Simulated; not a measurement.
# O (sc type): how the settings move a single-point run

Question: which choices in the input matter for O (sc type)?

Method: reference: DFT, PBEsol, all-electron LAPW, scalar-relativistic.

## Step 1: The system as given

Symmetry: Pm-3m, No. 221, cubic system. The conventional cell has a = 1.503 Å, b = 1.503 Å, c = 1.503 Å, α = 90.00°, β = 90.00°, γ = 90.00°. Around O (site symmetry m-3m) lie 6 O at 1.50 Å.

As a file:

```cif
data_structure
_symmetry_space_group_name_H-M 'P 1'
_symmetry_Int_Tables_number 1
_cell_length_a 1.5034
_cell_length_b 1.5034
_cell_length_c 1.5034
_cell_angle_alpha 90.000
_cell_angle_beta 90.000
_cell_angle_gamma 90.000
_cell_volume 3.40
loop_
_atom_site_label
_atom_site_type_symbol
_atom_site_fract_x
_atom_site_fract_y
_atom_site_fract_z
_atom_site_occupancy
O1 O 0.00000 0.00000 0.00000 1
```

## Step 2: Reference

Input file input.yaml:

```yaml
crystal:
  lattice:
    - [1.5033929467, 0.0, 0.0]
    - [0.0, 1.5033929467, 0.0]
    - [0.0, 0.0, 1.5033929467]
  atoms:
    - { symbol: O, position: [0.0, 0.0, 0.0] }
kpoints:
  mp_grid: { grid: [16, 16, 16] }
scf:
  occupations: { method: fermi_dirac, width: 0.05 }
hamiltonian:
  xc: pbesol
  pseudopotentials: { kind: all_electron, lapw: { basis_error: 0.001 } }
output:
  forces: true
  stress: true
  eigenvalues: true
  populations: true
```

Launch:

```sh
> dft run input.yaml --threads 1 --pin off --max-ram 2048MiB --backend cpu --events-out ev --progress --plain --runs-dir out
```

## Step 3: Variant: occupations.method gaussian, occupations.width 0.005

input.yaml: that of step 2 with these lines changed.

```diff
@@ -10,3 +10,3 @@
 scf:
-  occupations: { method: fermi_dirac, width: 0.05 }
+  occupations: { method: gaussian, width: 0.005 }
 hamiltonian:
```

Q: Predict the outcome of this session. Wanted: for each run, ending; energy change; pressure; gap; force.

The runs gave:

| run | ending | energy change | pressure (GPa) | gap (eV) | force (eV/Å) | cycles | time |
| --- | --- | --- | --- | --- | --- | --- | --- |
| reference | converged | 0 | 841.7 | 0.00 | 0.00 | 5 | 2.9 s |
| 1: occupations.method gaussian, occupations.width 0.005 | converged | +0.2 meV/atom (σ→0) | 841.4 | 0.00 | 0.00 | 5 | 2.8 s |

Residual by cycle in the longest SCF loop of each run; runs are numbered as in the table. The quantity is the density residual dr2, in eV.

| cycle | reference | run 1 |
| --- | --- | --- |
| 1 | 0.286 | 0.286 |
| 2 | 0.0398 | 0.0399 |
| 3 | 7.6e-4 | 7.2e-4 |
| 4 | 4.7e-8 | 2.8e-7 |
| 5 | 1.8e-9 | 2.0e-9 |

**Reading.** Changing the smearing moves the energy by +0.2 meV/atom (σ→0 values), and the pressure goes from 841.7 to 841.4 GPa. Semilocal functionals close small gaps, so the missing gap need not be the real solid's. The structure is not at rest: the sound run finds 842 GPa, so these are no properties of the relaxed crystal. 

Of two timed runs behind this, the shorter took 2.8 s of wall time and the longer 2.9 s, on one thread of Intel Xeon 6975P-C (Granite Rapids). The hosts were shared, and the program was a development build.
